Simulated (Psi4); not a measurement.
# GaH2Cl (SMILES [Cl][GaH2]): a chain of runs

We compute a series of 10 runs (PBE-D4/def2-SVP, PBE0-D4/def2-TZVP, PBE-D4/def2-TZVPP, r2SCAN-D4/def2-TZVPP, B3LYP-D4/def2-TZVPP, PBE0-D4/def2-TZVPP, wB97M-V/def2-TZVPP, CCSD(T)/def2-TZVPP, and more) of GaH2Cl. 

The calculation is run with Psi4 1.11.

## 1. Starting point

GaH2Cl has 4 atoms, charge 0, and is taken as a singlet. As SMILES, `[Cl][GaH2]`. Geometry: a GFN2-xTB, rattled relaxation, a rough one for these elements and not checked as a minimum. The run starts from this shape.

Bond lengths: Cl1–Ga2 2.058 Å, Ga2–H3 1.567 Å, Ga2–H4 1.560 Å. Angles: Cl1–Ga2–H3 121.0°, Cl1–Ga2–H4 121.9°, H3–Ga2–H4 117.0°.

## 2. A structure relaxation at PBE-D4/def2-SVP (density fitting) (run 1)

Input file calc.inp:

```
memory 3.3 GB

molecule {
  0 1
  Cl    -1.712221     0.519730    -0.746670
  Ga     0.114795    -0.050465     0.010159
  H      0.590472    -1.541595    -0.068209
  H      1.034060     0.946070     0.781120
  symmetry c1
}

set reference rks
set scf_type df
set geom_maxiter 60
set max_force_g_convergence 0.0005

opt("pbe-d4/def2-SVP")
```

The run is started by

```bash
psi4 calc.inp calc.out -n 2
```

calc.out:

```text
Psi4 1.11 release

gradient() will perform analytic gradient computation.

   => Loading Basis Set <=

    Name: DEF2-SVP
    Role: ORBITAL
    Keyword: BASIS

   => PBE-D4(BJ,EEQ)ATM: Empirical Dispersion <=

        a1 =       0.385750
        a2 =       4.806885
       alp =      16.000000
        s6 =       1.000000
        s8 =       0.959481
        s9 =       1.000000
        ga =       3.000000
        gc =       2.000000
        wf =       6.000000

         ---------------------------------------------------------
                                   SCF
                              RKS Reference
                        2 Threads,   3147 MiB Core
         ---------------------------------------------------------

  ==> Geometry <==

    Molecular point group: c1
    Full point group: C1

    Geometry (in Angstrom), charge = 0, multiplicity = 1:

       Center              X                  Y                   Z               Mass
    ------------   -----------------  -----------------  -----------------  -----------------
         CL          -1.237055175686     0.386637396964    -0.513533648348    34.968852682000
         GA           0.589960824314    -0.183557603036     0.243295351652    68.925573500000
         H            1.065637824314    -1.674687603036     0.164927351652     1.007825032230
         H            1.509225824314     0.812977396964     1.014256351652     1.007825032230

  Running in c1 symmetry.

  Rotational constants: A =      4.69934  B =      0.16403  C =      0.15852 [cm^-1]
  Rotational constants: A = 140882.74362  B =   4917.56898  C =   4752.25261 [MHz]
  Nuclear repulsion =  162.364027514478266

  Charge       = 0
  Multiplicity = 1
  Electrons    = 50
  Nalpha       = 25
  Nbeta        = 25

  ==> Algorithm <==

  SCF Algorithm Type is DF.
  DIIS enabled.
  MOM disabled.
  Fractional occupation disabled.
  Guess Type is SAD.
  Energy threshold   = 1.00e-08
  Density threshold  = 1.00e-08
  Integral threshold = 1.00e-12

  ==> Primary Basis <==

  Basis Set: DEF2-SVP
    Blend: DEF2-SVP
    Number of shells: 26
    Number of basis functions: 60
    Number of Cartesian functions: 64
    Spherical Harmonics?: true
    Max angular momentum: 2

  ==> DFT Potential <==

   => LibXC <=

    Version 7.1.2

   => Composite Functional: PBE-D4BJEEQATM <=

    PBE GGA Exchange-Correlation Functional

    Deriv               =              1
    GGA                 =           TRUE
    Meta                =          FALSE

    Exchange Hybrid     =          FALSE
    MP2 Hybrid          =          FALSE

   => Exchange Functionals <=

    1.0000     XC_GGA_X_PBE

   => Correlation Functionals <=

    1.0000     XC_GGA_C_PBE

   => LibXC Density Thresholds  <==

    XC_GGA_C_PBE:  1.00E-12
    XC_GGA_X_PBE:  1.00E-15

   => Molecular Quadrature <=

    Radial Scheme          =       TREUTLER
    Pruning Scheme         =           NONE
    Nuclear Scheme         =       TREUTLER

    Blocking Scheme        =         OCTREE
    BS radius alpha        =              1
    Pruning alpha          =              1
    Radial Points          =             75
    Spherical Points       =            302
    Total Points           =          86604
    Total Blocks           =            702
    Max Points             =            256
    Max Functions          =             59
    Weights Tolerance      =       1.00E-15

   => Loading Basis Set <=

    Name: (DEF2-SVP AUX)
    Role: JKFIT
    Keyword: DF_BASIS_SCF

  ==> Integral Setup <==

  DFHelper Memory: AOs need 0.014 GiB; user supplied 2.185 GiB.
  SCF_SUBTYPE=INCORE selected. In-core MEM_DF algorithm will be used.
  Using in-core AOs.

  ==> MemDFJK: Density-Fitted J/K Matrices <==

    J tasked:                   Yes
    K tasked:                    No
    wK tasked:                   No
    Memory [MiB]:              2237
    Algorithm:                 Core
    Schwarz Cutoff:           1E-12
    Mask sparsity (%):       1.5556
    Fitting Condition:        1E-10

   => Auxiliary Basis Set <=

  Basis Set: (DEF2-SVP AUX)
    Blend: DEF2-UNIVERSAL-JKFIT
    Number of shells: 110
    Number of basis functions: 430
    Number of Cartesian functions: 566
    Spherical Harmonics?: true
    Max angular momentum: 5

  Cached 100.0% of DFT collocation blocks in 0.120 [GiB].

  Minimum eigenvalue in the overlap matrix is 2.5962320410E-02.
  Reciprocal condition number of the overlap matrix is 7.2526076781E-03.
    Using symmetric orthogonalization.

  ==> Pre-Iterations <==

  SCF Guess: Superposition of Atomic Densities via on-the-fly atomic UHF (no occupation information).

   -------------------------
    Irrep   Nso     Nmo
   -------------------------
     A         60      60
   -------------------------
    Total      60      60
   -------------------------

  ==> Iterations <==

                           Total Energy        Delta E     RMS |[F,P]|

[... 3 lines left out ...]
   @DF-RKS iter   3: -2383.03989441221711   -4.77773e+01   5.94016e-02 ADIIS/DIIS
[... 3 lines left out ...]
   @DF-RKS iter   7: -2385.40667927947834   -1.89144e-04   7.90523e-05 DIIS
[... 3 lines left out ...]
   @DF-RKS iter  11: -2385.40669246482594   -1.09594e-10   3.44667e-08 DIIS
[... 34 lines left out ...]
  @DF-RKS Final Energy: -2385.40669246482594
[... 6 lines left out ...]
    DFT Exchange-Correlation Energy =    -103.5393369052706589
[... 17 lines left out ...]
 Dipole X            :          0.6115630           -0.3142403            0.2973227
[... 120 lines left out ...]
	                                 ==> Convergence Check <==
[... 86 lines left out ...]
    Weights Tolerance      =       1.00E-15
[... 54 lines left out ...]
   @DF-RKS iter   2: -2385.40955982502373    5.63964e-04   6.89539e-04 ADIIS/DIIS
[... 3 lines left out ...]
   @DF-RKS iter   6: -2385.41073432605572   -1.05028e-07   6.36720e-07 DIIS
[... 9 lines left out ...]
    Final Occupation by Irrep:
[... 11 lines left out ...]
    Two-Electron Energy =                1194.2312516410893295
[... 3 lines left out ...]
    Total Energy =                      -2385.4107343269347439
[... 58 lines left out ...]
    Weights Tolerance      =       1.00E-15
[... 54 lines left out ...]
	  Convergence Criteria              o    5.00e-04 *             o             o             o
[... 106 lines left out ...]
   @DF-RKS iter   1: -2385.40785278555086   -3.38313e-02   7.94311e-04 ADIIS/DIIS
[... 3 lines left out ...]
   @DF-RKS iter   5: -2385.40960628587754   -2.86720e-06   1.45123e-05 DIIS
[... 3 lines left out ...]
   @DF-RKS iter   9: -2385.40960664211252   -3.18323e-12   6.48280e-09 DIIS
[... 17 lines left out ...]
    Nuclear Repulsion Energy =            151.8709073788697026
[... 3 lines left out ...]
    Empirical Dispersion Energy =          -0.0022660104847228
[... 17 lines left out ...]
 Dipole Y            :         -0.2794149            0.1086497           -0.1707652
[... 90 lines left out ...]
	Measures of convergence in internal coordinates in au.
[... 110 lines left out ...]
                           Total Energy        Delta E     RMS |[F,P]|
[... 4 lines left out ...]
   @DF-RKS iter   3: -2385.41175254076825   -6.14901e-05   3.45307e-05 DIIS
[... 3 lines left out ...]
   @DF-RKS iter   7: -2385.41175363555976   -1.15369e-09   3.67816e-08 DIIS
[... 9 lines left out ...]
    Final Occupation by Irrep:
[... 11 lines left out ...]
    Two-Electron Energy =                1190.1866220962128864
[... 3 lines left out ...]
    Total Energy =                      -2385.4117536355606717
[... 58 lines left out ...]
    Weights Tolerance      =       1.00E-15
[... 54 lines left out ...]
	  Convergence Criteria              o    5.00e-04 *             o             o             o
[... 100 lines left out ...]
   @DF-RKS iter   1: -2385.41239774678388    5.07117e-03   9.07485e-05 DIIS
[... 3 lines left out ...]
   @DF-RKS iter   5: -2385.41241770844681   -1.32179e-07   2.68800e-06 DIIS
[... 3 lines left out ...]
  Energy and wave function converged.
[... 17 lines left out ...]
    One-Electron Energy =               -3627.7492432367566835
[... 3 lines left out ...]
    VV10 Nonlocal Energy =                  0.0000000000000000
[... 17 lines left out ...]
 Dipole Z            :          0.5265355           -0.2675930            0.2589425
[... 94 lines left out ...]
	   Step    Total Energy     Delta E     Max Force     RMS Force      Max Disp      RMS Disp
[... 101 lines left out ...]
   @DF-RKS iter   0: -2385.41447602699145   -2.38541e+03   2.34088e-04
[... 3 lines left out ...]
   @DF-RKS iter   4: -2385.41244361043255   -2.66887e-08   9.70062e-07 DIIS
[... 3 lines left out ...]
  Energy and wave function converged.
[... 17 lines left out ...]
    One-Electron Energy =               -3628.4957768990693694
[... 3 lines left out ...]
    VV10 Nonlocal Energy =                  0.0000000000000000
[... 17 lines left out ...]
 Dipole Z            :          0.5304296           -0.2718049            0.2586247
[... 94 lines left out ...]
	   Step    Total Energy     Delta E     Max Force     RMS Force      Max Disp      RMS Disp
[... 90 lines left out ...]
   @DF-RKS iter   0: -2385.41289564889166   -2.38541e+03   9.69401e-05
[... 3 lines left out ...]
   @DF-RKS iter   4: -2385.41244577205453   -1.27143e-08   7.09565e-07 DIIS
[... 3 lines left out ...]
  Energy and wave function converged.
[... 11 lines left out ...]
       1A   -370.931597     2A   -100.622164     3A    -45.351539
       4A    -40.209270     5A    -40.205795     6A    -40.204668
       7A     -9.157315     8A     -6.984830     9A     -6.979939
[... 4 lines of this table left out ...]
      22A     -0.308947    23A     -0.307050    24A     -0.280244
      25A     -0.255717

    Virtual:

      26A     -0.093496    27A     -0.027540    28A      0.015392
      29A      0.071306    30A      0.101015    31A      0.196853
      32A      0.214867    33A      0.227170    34A      0.289750
[... 8 lines of this table left out ...]
      59A      2.301194    60A      2.315538

    Final Occupation by Irrep:
              A
    DOCC [    25 ]
    NA   [    25 ]
    NB   [    25 ]

  @DF-RKS Final Energy: -2385.41244577270663

   => Energetics <=

    Nuclear Repulsion Energy =            155.1813877038627822
    One-Electron Energy =               -3628.7460467914202127
    Two-Electron Energy =                1191.6657660741675500
    DFT Exchange-Correlation Energy =    -103.5112659355456515
    Empirical Dispersion Energy =          -0.0022868237708755
    VV10 Nonlocal Energy =                  0.0000000000000000
    Total Energy =                      -2385.4124457727066329

Computation Completed

Properties will be evaluated at   0.000000,   0.000000,   0.000000 [a0]

Properties computed using the SCF density matrix

 Multipole Moments:

 ------------------------------------------------------------------------------------
     Multipole            Electronic (a.u.)      Nuclear  (a.u.)        Total (a.u.)
 ------------------------------------------------------------------------------------

 L = 1.  Multiply by 2.5417464519 to convert [e a0] to [Debye]
 Dipole X            :          1.2129442           -0.6212682            0.5916760
 Dipole Y            :         -0.3934734            0.2015677           -0.1919057
 Dipole Z            :          0.5265063           -0.2697044            0.2568019
 Magnitude           :                                                    0.6729453

 ------------------------------------------------------------------------------------

	total time  =          5 seconds =       0.08 minutes

         ------------------------------------------------------------
                                   SCF GRAD
         ------------------------------------------------------------

  ==> Geometry <==

    Molecular point group: c1
    Full point group: C1

    Geometry (in Angstrom), charge = 0, multiplicity = 1:

       Center              X                  Y                   Z               Mass
    ------------   -----------------  -----------------  -----------------  -----------------
         CL          -1.290039219250     0.418291618975    -0.559843890452    34.968852682000
         GA           0.619384115108    -0.200835315575     0.268798071563    68.925573500000
         H            0.965951184906    -1.718702317911     0.068404594951     1.007825032230
         H            1.435046988333     0.940304608133     0.973479917156     1.007825032230

  Nuclear repulsion =  155.181387703862782

   => Molecular Quadrature <=

    Radial Scheme          =       TREUTLER
    Pruning Scheme         =           NONE
    Nuclear Scheme         =       TREUTLER

    Blocking Scheme        =         OCTREE
    BS radius alpha        =              1
    Pruning alpha          =              1
    Radial Points          =             75
    Spherical Points       =            302
    Total Points           =          86669
    Total Blocks           =            712
    Max Points             =            256
    Max Functions          =             59
    Weights Tolerance      =       1.00E-15

  -Total Gradient:
     Atom            X                  Y                   Z
    ------   -----------------  -----------------  -----------------
       1        0.000011339310    -0.000000037101     0.000004950772
       2        0.000051548389    -0.000014200658     0.000026793115
       3        0.000012375636     0.000007992086     0.000006912764
       4       -0.000000127549    -0.000018110199    -0.000006038407

	total time  =          2 seconds =       0.03 minutes

    			-----------------------------------------

    			 OPTKING 3.0: for geometry optimizations

    			        with contributions from

    			-----------------------------------------

	                            ===> Fragment 1 <==

	 Z (Atomic Numbers)          Masses                          Geom
	      17.000000            34.968853         -2.43782082  0.79045660 -1.05795163
	      31.000000            68.925573          1.17046634 -0.37952374  0.50795474
	       1.000000             1.007825          1.82538319 -3.24787667  0.12926595
	       1.000000             1.007825          2.71184579  1.77691818  1.83961043

	 - Coordinate -           - BOHR/RAD -       - ANG/DEG -
	 R(1,2)           =         4.103736           2.171604
	 R(2,3)           =         2.966441           1.569773
	 R(2,4)           =         2.966378           1.569740
[... 5 lines of this table left out ...]
	 O(4,2,1,3)       =        -0.000067          -0.003841

	        --- Internal Coordinate Step in ANG or DEG, aJ/ANG or AJ/DEG ---
	-------------------------------------------------------------------------------
	           Coordinate      Previous         Force          Change          New
	           ----------      --------        ------          ------        ------
	               R(1,2)       2.17160       -0.00008       -0.00005       2.17155
	               R(2,3)       1.56977        0.00012        0.00007       1.56984
	               R(2,4)       1.56974        0.00021        0.00010       1.56984
[... 5 lines of this table left out ...]
	           O(4,2,1,3)      -0.00384        0.00000        0.00380      -0.00004
	-------------------------------------------------------------------------------

	                                 ==> Convergence Check <==

	Measures of convergence in internal coordinates in au.

	Criteria marked as inactive (o), active & met (*), and active & unmet ( ).

	----------------------------------------------------------------------------------------------
	   Step    Total Energy     Delta E     Max Force     RMS Force      Max Disp      RMS Disp
	----------------------------------------------------------------------------------------------
	  Convergence Criteria              o    5.00e-04 *             o             o             o
	----------------------------------------------------------------------------------------------
	     7   -2385.41244577   -2.16e-06 o    2.49e-05 *    1.20e-05 o    2.66e-04 o    1.44e-04 o  ~
	----------------------------------------------------------------------------------------------

Next Geometry in Ang
	Fragment 1 (Ang)

	   Cl  -1.2901150616   0.4182692962  -0.5598805518
	   Ga   0.6192898852  -0.2007796579   0.2687293463
	    H   0.9660019393  -1.7186953482   0.0684455365
	    H   1.4351663063   0.9402643035   0.9735443622

    Final optimized geometry and variables:
    Molecular point group: c1
    Full point group: C1

    Geometry (in Angstrom), charge = 0, multiplicity = 1:

    CL          -1.290039219250     0.418291618975    -0.559843890452
    GA           0.619384115108    -0.200835315575     0.268798071563
    H            0.965951184906    -1.718702317911     0.068404594951
    H            1.435046988333     0.940304608133     0.973479917156

    Psi4 run time: 0:01:24.59

[set-up sections that repeat, and orbital energies of the middle runs, are left out above]
```

Standard output:

```text
Optimizer: Optimization complete!
```

Wall time 88 s (2 threads of AMD EPYC (Zen 3), shared host); peak memory 0.43 GiB.

The path in brief:

```
step  energy from the first frame kept (eV)  largest force (eV/Å)
   0                                 0.0000                2.2054
   1                                -0.1100                1.0317
   2                                -0.0793                0.8542
   3                                -0.1377                0.4293
   4                                -0.1558                0.1226
   5                                -0.1565                0.0323
   6                                -0.1566                0.0031
```

After the run. Bond lengths: Cl1–Ga2 2.172 Å, Ga2–H3 1.570 Å, Ga2–H4 1.570 Å. Angles: Cl1–Ga2–H3 114.9°, Cl1–Ga2–H4 114.9°, H3–Ga2–H4 130.2°.

(Continued in part 2 of 2.)
